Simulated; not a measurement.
**MoSe: energy against volume**

The task, for MoSe: follow energy and moments against volume.

Computed with an electronic-structure code (DFT PBE, scalar-relativistic, plane waves, PAW, unless a step's input says otherwise).

### 1 The structure to begin with

It takes space group Pm-3m (No. 221, cubic). Conventional cell: a = 3.146 Å, b = 3.146 Å, c = 3.146 Å, α = 90.00°, β = 90.00°, γ = 90.00°. Around Mo (site symmetry m-3m) lie 8 Se at 2.72 Å. Around Se (site symmetry m-3m) lie 8 Mo at 2.72 Å.

Structure file:

```
Mo Se
1.0
     3.14620    0.00000    0.00000
     0.00000    3.14620    0.00000
     0.00000    0.00000    3.14620
Mo Se
1 1
Direct
  0.00000 0.00000 0.00000
  0.50000 0.50000 0.50000
```

It is the result of an earlier relaxation at this level (volume 15.57 Å³/atom; gap on the mesh: none (metal)).

This is a hypothetical structure, made by putting the elements on a prototype's sites.

### 2 V/V0 = 1.06, start: large parallel starting moments

input.yaml reads:

```yaml
crystal:
  lattice:
    - [3.2079072273, 0.0, 0.0]
    - [0.0, 3.2079072273, 0.0]
    - [0.0, 0.0, 3.2079072273]
  atoms:
    - { symbol: Mo, position: [0.0, 0.0, 0.0], spin: 3.5 }
    - { symbol: Se, position: [0.5, 0.5, 0.5] }
basis:
  ecutwfc: 420
kpoints:
  mp_grid: { grid: [14, 14, 14] }
hamiltonian:
  xc: pbe
scf:
  occupations: { method: gaussian, width: 0.1 }
  lower_state_search: "off"
output:
  forces: true
  stress: true
  eigenvalues: true
  populations: true
magnetization:
  spin_polarized: true
```

Started as:

```console
> dft run input.yaml --threads 1 --pin off --max-ram 2560MiB --backend cpu --events-out ev --progress --plain --runs-dir out
```

Standard output (excerpt; [...] marks lines left out):

```text
Warning: RAYON_NUM_THREADS=1 ignored (pool sized by the plan → 1); use --threads N
[...]
Pseudopotentials: kind: paw
Pseudopotential: Mo, paw, valence charge 14, recommended cutoff 420 eV (normal), Mo.paw
Pseudopotential: Se, paw, valence charge 16, recommended cutoff 420 eV (normal), Se.paw
Functional definition: PBE
[...]
Crystal: 2 atoms, lattice volume = 33.012 Å³
Basis set: ecut = 420 eV, 619 PW (Γ), exchange–correlation on 48×48×48 points (8 copies of the dense FFT grid, shifted against one another)
Bands: 21, of which v1, the nominal top of the filled ones, is band 15 counted from 1 (14 counted from 0)
Symmetry: 48 space group operations
Space group: Pm-3m (ITA 221), of the structure as read, at distance tolerance 3.2e-5 Å
Magnetic group: BNS 221.92 (UNI 1594), of the structure as read, at distance tolerance 3.2e-5 Å
k-points: 120 of 2744
[...]
Starting moments: Σ|m| = 3.5 μB on 1 of 2 sites
[...]
SCF iter   1: F=—  HF=-10424.629379 eV  |F-HF|=—  |Δ(HF+E_count)|=         —  Δρ=6.84e-2 (↑6.84e-2 ↓3.05e-2)  dr2=1.90e0  dr2_m=5.71e-1  M=1.843 μB ∫|m|=1.949 μB  β_m=0.30  ethr=3.10e-3  ⟨swp⟩=5.2  Hψ=22758  notcnv=0
[...]
spin-set hold released at iteration 2 (the charge has settled, or the pull on large starting moments outlasts its swing): the magnetisation degrees of freedom join the quasi-Newton model from the next iteration; the mixer history was flushed
[...]
SCF iter  15: F=-10424.833706 eV  HF=-10424.833706 eV  |F-HF|=7.28e-12  |Δ(HF+E_count)|=  3.95e-10  Δρ=1.41e-7 (↑1.41e-7 ↓1.21e-7)  dr2=4.76e-13  dr2_m=5.11e-12  M=-0.000 μB ∫|m|=0.000 μB  ethr=1.00e-12  ⟨swp⟩=1.0  Hψ=13566  notcnv=0
WARN: the starting moments were not kept: the SCF closed with an absolute magnetisation of 6.1e-6 μB, where they sum to 3.5 μB in size (1 site). That is at most 0.1 of that sum. Measured as dr2_m measures the in/out step, that magnetisation stands 1.0e-11 eV from none, at or under the [...]
SCF converged after 15 iterations
Magnetization: -0.0000 μB (15.0000 up, 15.0000 down)
Absolute magnetization: 0.0000 μB (∫|ρ↑−ρ↓|, with the PAW one-centre terms)
Spin contamination: 0.0000 ħ² per cell (⟨S²⟩ above its minimum at these occupations)
Per-site moments (μB) at R_I (Å): [(-4.744601657172968e-6, 1.1459782751280196), (4.119320144838354e-7, 1.1459782751280196)]
Free energy (F): -10424.833706 eV
[...]
E sigma→0 (E₀):  -10424.829396 eV
Entropy (-TS):   -0.008619 eV (-4.310 meV/atom)
Fermi energy:    17.856317 eV
[...]
--- Forces (eV/Å), atoms counted from 1 ---
  atom   1  Mo    -0.00000000    -0.00000000     0.00000000
  atom   2  Se    -0.00000000     0.00000000     0.00000000
[...]
--- Stress (GPa, compression-positive) ---
       -9.124103       0.000000       0.000000
       -0.000000      -9.124103      -0.000000
        0.000000       0.000000      -9.124103
  P = ⅓ Tr σ = -9.1241 GPa (-91.241 kbar)
--- Band table (eV; the first three rows and the last of 240) ---
  k-point 0 ↑: bands = ["-43.2868", "-31.1521", "-31.1521", "-31.1470", "-31.1470", "-31.1470", "-17.2841", "-17.2841", "-17.2841", "1.7407", "14.6118", "14.6118", "16.0389", "16.0389", "16.0389", "18.4461", "18.4461", "18.4461", "20.6234", "27.0931", "27.0931"]
[...]
--- Löwdin populations: 2 sites ---
  site symbol       q [e]    m [muB]
     0     Mo     13.9315    -0.0000
     1     Se     15.9163     0.0000
  spilling = 0.005074 (of n_electrons = 30.000000)
```

It took 33 s on 1 thread of Intel Xeon at 2.50GHz (Skylake/Cascade Lake), shared host; peak memory 0.44 GiB.

This run gives -5212.4147 eV/atom at zero smearing, pressure -9.12 GPa and no gap on the mesh. The moments have vanished. The log warns that the starting moments were lost.

### 3 V/V0 = 1.12, start: large parallel starting moments

input.yaml: that of step 2 with these lines changed.

```diff
@@ -2,5 +2,5 @@
   lattice:
-    - [3.2079072273, 0.0, 0.0]
-    - [0.0, 3.2079072273, 0.0]
-    - [0.0, 0.0, 3.2079072273]
+    - [3.2673263794, 0.0, 0.0]
+    - [0.0, 3.2673263794, 0.0]
+    - [0.0, 0.0, 3.2673263794]
   atoms:
```

Started as:

```console
> dft run input.yaml --threads 1 --pin off --max-ram 2560MiB --backend cpu --events-out ev --progress --plain --runs-dir out
```

Standard output (excerpt; [...] marks lines left out):

```text
Warning: RAYON_NUM_THREADS=1 ignored (pool sized by the plan → 1); use --threads N
[...]
[... 4 set-up lines as earlier in the session ...]
[...]
Crystal: 2 atoms, lattice volume = 34.880 Å³
Basis set: ecut = 420 eV, 691 PW (Γ), exchange–correlation on 48×48×48 points (8 copies of the dense FFT grid, shifted against one another)
Bands: 21, of which v1, the nominal top of the filled ones, is band 15 counted from 1 (14 counted from 0)
[... 1 set-up line as earlier in the session ...]
Space group: Pm-3m (ITA 221), of the structure as read, at distance tolerance 3.3e-5 Å
Magnetic group: BNS 221.92 (UNI 1594), of the structure as read, at distance tolerance 3.3e-5 Å
k-points: 120 of 2744
[...]
Starting moments: Σ|m| = 3.5 μB on 1 of 2 sites
[...]
WARN: the starting moments were not kept: the SCF closed with an absolute magnetisation of 9.6e-7 μB, where they sum to 3.5 μB in size (1 site). That is at most 0.1 of that sum. Measured as dr2_m measures the in/out step, that magnetisation stands 1.9e-13 eV from none, at or under the [...]
SCF converged after 18 iterations
Magnetization: -0.0000 μB (15.0000 up, 15.0000 down)
Absolute magnetization: 0.0000 μB (∫|ρ↑−ρ↓|, with the PAW one-centre terms)
Spin contamination: 0.0000 ħ² per cell (⟨S²⟩ above its minimum at these occupations)
Per-site moments (μB) at R_I (Å): [(-3.246217698903012e-7, 1.1672049043938661), (-4.105524752329785e-9, 1.1672049043938661)]
Free energy (F): -10424.687462 eV
[...]
E sigma→0 (E₀):  -10424.682926 eV
Entropy (-TS):   -0.009073 eV (-4.537 meV/atom)
Fermi energy:    16.682437 eV
[...]
--- Forces (eV/Å), atoms counted from 1 ---
  atom   1  Mo    -0.00000000     0.00000000    -0.00000000
  atom   2  Se    -0.00000000     0.00000000    -0.00000000
[...]
--- Stress (GPa, compression-positive) ---
      -15.570031       0.000000       0.000000
        0.000000     -15.570031       0.000000
        0.000000       0.000000     -15.570031
  P = ⅓ Tr σ = -15.5700 GPa (-155.700 kbar)
--- Band table (eV; the first three rows and the last of 240) ---
[... band rows left out ...]
[...]
--- Löwdin populations: 2 sites ---
  site symbol       q [e]    m [muB]
     0     Mo     13.8906    -0.0000
     1     Se     15.9631     0.0000
  spilling = 0.004877 (of n_electrons = 30.000000)
```

It took 37 s on 1 thread of Intel Xeon at 2.50GHz (Skylake/Cascade Lake), shared host; peak memory 0.44 GiB.

Read-out: -5212.3415 eV/atom at zero smearing, pressure -15.57 GPa and no gap on the mesh. The moments have vanished. The log warns that the starting moments were lost.

### 4 V/V0 = 1.2, start: large parallel starting moments

input.yaml: that of step 3 with these lines changed.

```diff
@@ -2,5 +2,5 @@
   lattice:
-    - [3.2673263794, 0.0, 0.0]
-    - [0.0, 3.2673263794, 0.0]
-    - [0.0, 0.0, 3.2673263794]
+    - [3.3433378134, 0.0, 0.0]
+    - [0.0, 3.3433378134, 0.0]
+    - [0.0, 0.0, 3.3433378134]
   atoms:
```

Started as:

```console
> dft run input.yaml --threads 1 --pin off --max-ram 2560MiB --backend cpu --events-out ev --progress --plain --runs-dir out
```

Standard output (excerpt; [...] marks lines left out):

```text
Warning: RAYON_NUM_THREADS=1 ignored (pool sized by the plan → 1); use --threads N
[...]
[... 4 set-up lines as earlier in the session ...]
[...]
Crystal: 2 atoms, lattice volume = 37.372 Å³
Basis set: ecut = 420 eV, 739 PW (Γ), exchange–correlation on 48×48×48 points (8 copies of the dense FFT grid, shifted against one another)
Bands: 21, of which v1, the nominal top of the filled ones, is band 15 counted from 1 (14 counted from 0)
[... 2 set-up lines as earlier in the session ...]
Magnetic group: BNS 221.92 (UNI 1594), of the structure as read, at distance tolerance 3.3e-5 Å
k-points: 120 of 2744
[...]
Starting moments: Σ|m| = 3.5 μB on 1 of 2 sites
[...]
WARN: the starting moments were not kept: the SCF closed with an absolute magnetisation of 1.2e-5 μB, where they sum to 3.5 μB in size (1 site). That is at most 0.1 of that sum. Measured as dr2_m measures the in/out step, that magnetisation stands 3.7e-11 eV from none, at or under the [...]
SCF converged after 39 iterations
Magnetization: 0.0000 μB (15.0000 up, 15.0000 down)
Absolute magnetization: 0.0000 μB (∫|ρ↑−ρ↓|, with the PAW one-centre terms)
Spin contamination: 0.0000 ħ² per cell (⟨S²⟩ above its minimum at these occupations)
Per-site moments (μB) at R_I (Å): [(9.631078179776341e-6, 1.1943588854329759), (-8.508916049162749e-7, 1.1943588854329759)]
Free energy (F): -10424.398311 eV
[...]
E sigma→0 (E₀):  -10424.392637 eV
Entropy (-TS):   -0.011347 eV (-5.674 meV/atom)
Fermi energy:    15.288024 eV
[...]
--- Forces (eV/Å), atoms counted from 1 ---
  atom   1  Mo    -0.00000000     0.00000000     0.00000000
  atom   2  Se    -0.00000000     0.00000000     0.00000000
[...]
--- Stress (GPa, compression-positive) ---
      -21.135030      -0.000000       0.000000
        0.000000     -21.135030       0.000000
        0.000000       0.000000     -21.135030
  P = ⅓ Tr σ = -21.1350 GPa (-211.350 kbar)
--- Band table (eV; the first three rows and the last of 240) ---
[... band rows left out ...]
[...]
--- Löwdin populations: 2 sites ---
  site symbol       q [e]    m [muB]
     0     Mo     13.8421     0.0000
     1     Se     16.0193    -0.0000
  spilling = 0.004621 (of n_electrons = 30.000000)
```

Wall time 2.3 min (1 thread of Intel Xeon at 2.50GHz (Skylake/Cascade Lake), shared host); peak memory 0.72 GiB.

Read-out: -5212.1963 eV/atom at zero smearing, pressure -21.14 GPa and no gap on the mesh. The moments have vanished. The log warns that the starting moments were lost.

### 5 V/V0 = 1.3, start: large parallel starting moments

input.yaml: that of step 4 with these lines changed.

```diff
@@ -2,5 +2,5 @@
   lattice:
-    - [3.3433378134, 0.0, 0.0]
-    - [0.0, 3.3433378134, 0.0]
-    - [0.0, 0.0, 3.3433378134]
+    - [3.4337417502, 0.0, 0.0]
+    - [0.0, 3.4337417502, 0.0]
+    - [0.0, 0.0, 3.4337417502]
   atoms:
@@ -22,2 +22,6 @@
   populations: true
+  write_density: true
+  write_potential: true
+  elf: true
+  volumetric_format: npy
 magnetization:
```

Started as:

```console
> dft run input.yaml --threads 1 --pin off --max-ram 2560MiB --backend cpu --events-out ev --progress --plain --runs-dir out
```

Standard output (excerpt; [...] marks lines left out):

```text
Warning: RAYON_NUM_THREADS=1 ignored (pool sized by the plan → 1); use --threads N
[...]
[... 4 set-up lines as earlier in the session ...]
[...]
Crystal: 2 atoms, lattice volume = 40.486 Å³
Basis set: ecut = 420 eV, 751 PW (Γ), exchange–correlation on 48×48×48 points (8 copies of the dense FFT grid, shifted against one another)
Bands: 21, of which v1, the nominal top of the filled ones, is band 15 counted from 1 (14 counted from 0)
[... 1 set-up line as earlier in the session ...]
Space group: Pm-3m (ITA 221), of the structure as read, at distance tolerance 3.4e-5 Å
Magnetic group: BNS 221.92 (UNI 1594), of the structure as read, at distance tolerance 3.4e-5 Å
k-points: 120 of 2744
[...]
Starting moments: Σ|m| = 3.5 μB on 1 of 2 sites
[...]
Absolute magnetization: 1.9216 μB (∫|ρ↑−ρ↓|, with the PAW one-centre terms)
Spin contamination: 0.0397 ħ² per cell (⟨S²⟩ above its minimum at these occupations)
Per-site moments (μB) at R_I (Å): [(1.5273116882215525, 1.2266543791047315), (-0.0885020462662951, 1.2266543791047315)]
Free energy (F): -10424.011745 eV
[...]
E sigma→0 (E₀):  -10424.007967 eV
Entropy (-TS):   -0.007556 eV (-3.778 meV/atom)
Fermi energy:    13.913513 eV
[...]
--- Forces (eV/Å), atoms counted from 1 ---
  atom   1  Mo    -0.00000000    -0.00000000     0.00000000
  atom   2  Se    -0.00000000    -0.00000000    -0.00000000
[...]
--- Stress (GPa, compression-positive) ---
      -19.604453       0.000000       0.000000
        0.000000     -19.604453      -0.000000
        0.000000      -0.000000     -19.604453
  P = ⅓ Tr σ = -19.6045 GPa (-196.045 kbar)
--- Band table (eV; the first three rows and the last of 240) ---
[... band rows left out ...]
[...]
--- Löwdin populations: 2 sites ---
  site symbol       q [e]    m [muB]
     0     Mo     13.7380     1.8169
     1     Se     16.1339    -0.1300
  spilling = 0.004271 (of n_electrons = 30.000000)
```

It took 32 s on 1 thread of Intel Xeon at 2.50GHz (Skylake/Cascade Lake), shared host; peak memory 0.44 GiB.

By site:

```tsv
atom	moment in the atom's sphere (μB)	Löwdin electrons
Mo1	1.53	13.74
Se2	-0.09	16.13
```

Density in a lattice plane of the grid's cell (edges 3.43 and 3.43 Å, at 0.000 of the third edge), which holds Mo.

Ten even steps from ' ' (0.12 e/Å³) to '@' (6.51 e/Å³):
```
@@@@@@%%++--..                      ..--++%%@@@@
@@@@%%**==::..                      ..::==**%%@@
##**++==::..                          ..::==++**
====--::..                              ..::--==
::......                                  ......
                                                
                                                
                                                
                                                
                                                
                                                
                                                
                                                
                                                
::......                                  ......
====--::..                              ..::--==
##**++==::..                          ..::==++**
@@@@%%**==::..                      ..::==**%%@@
@@@@@@%%++--..                      ..--++%%@@@@
@@@@@@%%**--::                      ::--**%%@@@@
```
Columns run along the first of these edges and rows up along the second, over one cell in 24 and 20 even steps from the bottom left corner. Atoms in the plane (fractional): Mo at (0.00, 0.00).

ELF in the same plane.

Ten even steps from ' ' (0.10) to '@' (0.75):
```
==**##@@@@%%**--::::::------::::::--**%%@@@@##**
%%%%@@@@@@##++::....::------::....::++##@@@@@@%%
@@@@@@%%##++--........::::::........--++##%%@@@@
@@%%%%##++--....  ......::......  ....--++##%%%%
****++==::....      ..........      ....::==++**
------::....                          ....::----
::::........                          ........::
::::::........                      ........::::
------::::....                      ....::::----
====----::....                      ....::----==
------::::....                      ....::::----
::::::........                      ........::::
::::........                          ........::
------::....                          ....::----
****++==::....      ..........      ....::==++**
@@%%%%##++--....  ......::......  ....--++##%%%%
@@@@@@%%##++--........::::::........--++##%%@@@@
%%%%@@@@@@##++::....::------::....::++##@@@@@@%%
==**##@@@@%%**--::::::------::::::--**%%@@@@##**
::==**@@@@%%**==::::::--==--::::::==**%%@@@@**==
```
Columns run along the first of these edges and rows up along the second, over one cell in 24 and 20 even steps from the bottom left corner. Atoms in the plane (fractional): Mo at (0.00, 0.00).

Both are smooth fields of the valence electrons: close to the nuclei they are not physical.

Spin density (up less down) in a lattice plane of the grid's cell (edges 3.43 and 3.43 Å, at 0.000 of the third edge), which holds Mo.

Ten even steps from '0' (0.00 e/Å³) to '9' (0.41 e/Å³):
```
898753110000000001135789
689974210000000001247998
467875311000000011357876
234553211000000011235543
112332110000000001123321
001111100000000000111110
000000000000000000000000
000000000000000000000000
000000000000000000000000
000000000000000000000000
000000000000000000000000
000000000000000000000000
000000000000000000000000
001111100000000000111110
112332110000000001123321
234553211000000011235543
467875311000000011357876
689974210000000001247998
898753110000000001135789
997531100000000000113579
```
Columns run along the first of these edges and rows up along the second, over one cell in 24 and 20 even steps from the bottom left corner. Atoms in the plane (fractional): Mo at (0.00, 0.00).

The highest ELF values outside the cores: 0.78 in the shell around Se, 0.8 Å from Se.

Read-out: -5212.0040 eV/atom at zero smearing, pressure -19.60 GPa and no gap on the mesh. Site moments in spheres: Mo +1.53, Se -0.09 μB; cell moment 1.72 μB.

### 6 What the volume changes

The cell is scaled evenly at fixed fractional positions; V0 is the volume of the base cell. Start: large parallel starting moments. The moments by site are integrated in spheres around the atoms, sized by the neighbour distance.

```tsv
V/V0	energy above the lowest (meV/atom)	pressure (GPa)	cell moment (μB)	site moments (μB)
1.06	0.00	-9.1	0.00	none over 0.05
1.12	73.2	-15.6	0.00	none over 0.05
1.20	218	-21.1	0.00	none over 0.05
1.30	411	-19.6	1.72	Mo +1.53, Se -0.09
```

### 7 Results

| quantity | value |
| --- | --- |
| lowest point, start “large parallel starting moments” | V/V0 = 1.06 |

**Reading.** For the start “large parallel starting moments” the lowest point lies at V/V0 = 1.06, the smallest volume tried; all points are expanded cells, and the minimum lies below them. The moments vanish at V/V0 = 1.20 and below and stand from 1.30 up, reaching 1.53 μB: expansion narrows the bands and favours magnetism.
